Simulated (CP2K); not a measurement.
# CH3AlI (SMILES [CH3][Al][I]): AM1

What is the energy change on altering one bond length of CH3AlI at AM1? 

The calculation is run with CP2K 2026.2.

**1. The system as given**

CH3AlI has 6 atoms, charge 0, and is taken as a doublet. SMILES: `[CH3][Al][I]`. Geometry: a GFN2-xTB relaxation, a rough one for these elements and not checked as a minimum.

Bond lengths: C1–Al2 2.010 Å, Al2–I3 2.568 Å, C1–H4 1.097 Å, C1–H5 1.097 Å, C1–H6 1.097 Å. Angles: C1–Al2–I3 129.2°, Al2–C1–H4 112.8°, Al2–C1–H5 112.8°, Al2–C1–H6 110.2°, H4–C1–H5 106.7°, H4–C1–H6 107.0°, H5–C1–H6 106.9°.

**2. Energy and forces at AM1**

molecule.inp reads:

```
&GLOBAL
 PROJECT_NAME molecule
 RUN_TYPE ENERGY_FORCE
 PRINT_LEVEL MEDIUM
&END GLOBAL
&FORCE_EVAL
 METHOD QUICKSTEP
 &DFT
  MULTIPLICITY 2
  UNRESTRICTED_KOHN_SHAM T
  # Quickstep
  &QS
   METHOD AM1
   EPS_DEFAULT 1.0E-10
   &SE
    &COULOMB
     CUTOFF [angstrom] 50
     RC_RANGE [angstrom] 0
    &END COULOMB
    &EXCHANGE
     CUTOFF [angstrom] 50
     RC_RANGE [angstrom] 0
    &END EXCHANGE
   &END SE
  &END QS
  # isolated system
  &POISSON
   PERIODIC NONE
   POISSON_SOLVER ANALYTIC
  &END POISSON
  &SCF
   SCF_GUESS ATOMIC
   EPS_SCF 1.0E-07
   MAX_SCF 100
   &DIAGONALIZATION
    ALGORITHM STANDARD
   &END DIAGONALIZATION
   &MIXING
    METHOD DIRECT_P_MIXING
    ALPHA 0.4
   &END MIXING
  &END SCF
  # extra output
  &PRINT
   &MOMENTS
    PERIODIC F
    REFERENCE COM
    MAX_MOMENT 1
   &END MOMENTS
   &MO ON
    ENERGIES T
    OCCUPATION_NUMBERS T
    NDIGITS 6
    &EACH
     QS_SCF 0
    &END EACH
    ADD_LAST NUMERIC
   &END MO
   &HIRSHFELD OFF
   &END HIRSHFELD
  &END PRINT
 &END DFT
 &SUBSYS
  &CELL
   ABC 19.4 19.4 18.9
   PERIODIC NONE
  &END CELL
  &COORD
   UNIT bohr
   C     -0.9782545     0.9898763    -0.6119878
   Al     1.1373695    -2.1613554    -0.4655718
   I      4.0931090    -3.7085308     3.0594288
   H      0.1505734     2.7232654    -0.4842234
   H     -2.3852879     1.0829831     0.9068418
   H     -2.0175094     1.0737613    -2.4044686
  &END COORD
  &TOPOLOGY
   &CENTER_COORDINATES
   &END CENTER_COORDINATES
  &END TOPOLOGY
 &END SUBSYS
 &PRINT
  &FORCES ON
  &END FORCES
 &END PRINT
&END FORCE_EVAL
```

Command:

```sh
$ OMP_NUM_THREADS=1 cp2k.psmp molecule.inp > molecule.out
```

Output, shortened:

```text
CP2K| version string:                                       CP2K version 2026.2
[...]
 GLOBAL| Method name                                                        CP2K
[...]
 GLOBAL| Run type                                                   ENERGY_FORCE
[...]
                             - Atoms:                                          6
[...]
                             - Spherical basis functions:                     15
[...]
 Number of electrons:                                                          9
[...]
     1 P_Mix/Diag. 0.40E+00    0.0     0.57681495       -17.7879825461 -1.78E+01
[...]
    28 DIIS/Diag.  0.11E-06    0.0     0.00000010       -20.7968396280 -1.99E-13
  *** SCF run converged in    28 steps ***
  Core-core repulsion energy [eV]:                            520.02150562448742
  Core Hamiltonian energy [eV]:                              -914.16704860737082
  Two-electron integral energy [eV]:                         -343.53048627344594
  Electronic energy [eV]:                                   -1085.93229174409385
  Total energy [eV]:                                         -565.91078611960643
  Atomic reference energy [eV]:                               567.03226985964614
  Heat of formation [kcal/mol]:                                25.86203147892650
[...]
 SE_DIPOLE| Moment [Debye]          1.84083840      -1.45589103       1.62163180
 SE_DIPOLE| Derivative [a.u.]       0.00000000       0.00000000       0.00000000
 ENERGY| Total FORCE_EVAL ( QS ) energy [hartree]            -20.796839627958118
 FORCES| Atomic forces [hartree/bohr]
 FORCES|   Atom     x               y               z               |f|
 FORCES|      1  2.19113219E-02 -3.47334377E-02 -8.13652276E-04   4.10752937E-02
 FORCES|      2 -4.17671384E-03  3.12076889E-02  2.87482122E-02   4.26359530E-02
 FORCES|      3 -2.45568678E-02  1.27240265E-02 -2.94389115E-02   4.03929464E-02
 FORCES|      4  1.29873358E-02  3.53549249E-03  1.27647671E-03   1.35203547E-02
 FORCES|      5 -3.96429842E-03 -7.40111552E-03  1.06474463E-02   1.35595090E-02
 FORCES|      6 -2.20077760E-03 -5.33265470E-03 -1.04195714E-02   1.19099998E-02
 FORCES| Sum    -2.35922393E-16  2.08166817E-16  5.10008702E-16
 FORCES| Total atomic force                                       5.99250928E-16
[...]
```

Wall time 0.3 s (1 thread of Arm Neoverse V1, shared host).

**3. The distorted shape, same level**

mol.inp reads:

```
&GLOBAL
 PROJECT_NAME mol
 RUN_TYPE ENERGY_FORCE
 PRINT_LEVEL MEDIUM
&END GLOBAL

&FORCE_EVAL
 METHOD Quickstep
 &DFT
  MULTIPLICITY 2
  UKS T
  &QS
   METHOD AM1
   EPS_DEFAULT 1.0E-10
   &SE
    &COULOMB
     CUTOFF [angstrom] 50
     RC_RANGE [angstrom] 0
    &END COULOMB
    &EXCHANGE
     CUTOFF [angstrom] 50
     RC_RANGE [angstrom] 0
    &END EXCHANGE
   &END SE
  &END QS
  &POISSON
   PERIODIC NONE
   POISSON_SOLVER ANALYTIC
  &END POISSON
  &SCF
   SCF_GUESS ATOMIC
   EPS_SCF 1.0E-07
   MAX_SCF 100
   &DIAGONALIZATION
    ALGORITHM STANDARD
   &END DIAGONALIZATION
   &MIXING
    METHOD DIRECT_P_MIXING
    ALPHA 0.4
   &END MIXING
  &END SCF
  &PRINT
   &MOMENTS
    PERIODIC F
    REFERENCE COM
    MAX_MOMENT 1
   &END MOMENTS
   &MO ON
    ENERGIES T
    OCCUPATION_NUMBERS T
    NDIGITS 6
    &EACH
     QS_SCF 0
    &END EACH
    ADD_LAST NUMERIC
   &END MO
   &HIRSHFELD OFF
   &END HIRSHFELD
  &END PRINT
 &END DFT
 &SUBSYS
  &CELL
   ABC 19.6 19.5 19.1
   PERIODIC NONE
  &END CELL
  &COORD
   UNIT bohr
   C     -1.2738776     1.1446203    -0.9645464
   Al     0.8417464    -2.0066114    -0.8181305
   I      4.0931090    -3.7085308     3.0594288
   H     -0.1450497     2.8780094    -0.8367821
   H     -2.6809110     1.2377271     0.5542831
   H     -2.3131325     1.2285053    -2.7570273
  &END COORD
  &TOPOLOGY
   &CENTER_COORDINATES
   &END CENTER_COORDINATES
  &END TOPOLOGY
 &END SUBSYS
 &PRINT
  &FORCES ON
  &END FORCES
 &END PRINT
&END FORCE_EVAL
```

Command:

```sh
$ OMP_NUM_THREADS=1 cp2k.psmp -i mol.inp > mol.out 2>&1
```

Output, shortened:

```text
CP2K| version string:                                       CP2K version 2026.2
[...]
 GLOBAL| Method name                                                        CP2K
[...]
 GLOBAL| Run type                                                   ENERGY_FORCE
[...]
                             - Atoms:                                          6
[...]
                             - Spherical basis functions:                     15
[...]
 Number of electrons:                                                          9
[...]
     1 P_Mix/Diag. 0.40E+00    0.0     0.57920551       -17.8013421451 -1.78E+01
[...]
    49 DIIS/Diag.  0.83E-07    0.0     0.00000010       -20.7737356948 -4.97E-14
  *** SCF run converged in    49 steps ***
  Core-core repulsion energy [eV]:                            504.18853341467002
  Core Hamiltonian energy [eV]:                              -914.81464327249228
  Two-electron integral energy [eV]:                         -309.31197253789583
  Electronic energy [eV]:                                   -1069.47062954144008
  Total energy [eV]:                                         -565.28209612677017
  Atomic reference energy [eV]:                               567.03226985964614
  Heat of formation [kcal/mol]:                                40.35996827883137
[...]
 SE_DIPOLE| Moment [Debye]          2.14003561      -1.54083820       2.06189118
 SE_DIPOLE| Derivative [a.u.]       0.00000000       0.00000000       0.00000000
 ENERGY| Total FORCE_EVAL ( QS ) energy [hartree]            -20.773735694833938
 FORCES| Atomic forces [hartree/bohr]
 FORCES|   Atom     x               y               z               |f|
 FORCES|      1  2.23687804E-02 -3.61158606E-02 -1.58816720E-03   4.25116454E-02
 FORCES|      2  5.12448718E-04  2.94615447E-02  3.51597354E-02   4.58743089E-02
 FORCES|      3 -2.86718254E-02  1.44482923E-02 -3.48452020E-02   4.73815874E-02
 FORCES|      4  1.26314004E-02  3.81582551E-03  1.26538057E-03   1.32557153E-02
 FORCES|      5 -4.12456363E-03 -6.99034203E-03  1.05289281E-02   1.32941805E-02
 FORCES|      6 -2.71624045E-03 -4.61945990E-03 -1.05206750E-02   1.18068613E-02
 FORCES| Sum    -1.31838984E-16  0.00000000E+00  1.42247325E-16
 FORCES| Total atomic force                                       1.93947981E-16
[...]
```

It took 0.34 s on 1 thread of Arm Neoverse V1, shared host.

**4. What came out**

Level: AM1.

```
                                                          quantity          value
                                         first shape: total energy   -20.79684 Eh
                                        first shape: dipole moment         2.85 D
                   first shape: HOMO energy (highest over α and β)       -8.40 eV
            first shape: heat of formation at this unrelaxed shape  25.9 kcal/mol
                             first shape: largest force on an atom     2.192 eV/Å
                                     distorted shape: total energy   -20.77374 Eh
                                    distorted shape: dipole moment         3.35 D
               distorted shape: HOMO energy (highest over α and β)       -8.52 eV
        distorted shape: heat of formation at this unrelaxed shape  40.4 kcal/mol
                         distorted shape: largest force on an atom     2.436 eV/Å
energy change with the Al2–I3 bond stretched from 2.568 to 2.825 Å       0.629 eV
```

**Reading.** With the Al2–I3 bond stretched from 2.568 to 2.825 Å the energy rises by 0.63 eV (60.7 kJ/mol). The first shape isn't relaxed at this level, so the change isn't measured from a minimum. The largest force (first shape) is 2.19 eV/Å: the shape isn't a stationary point for this species at this level.
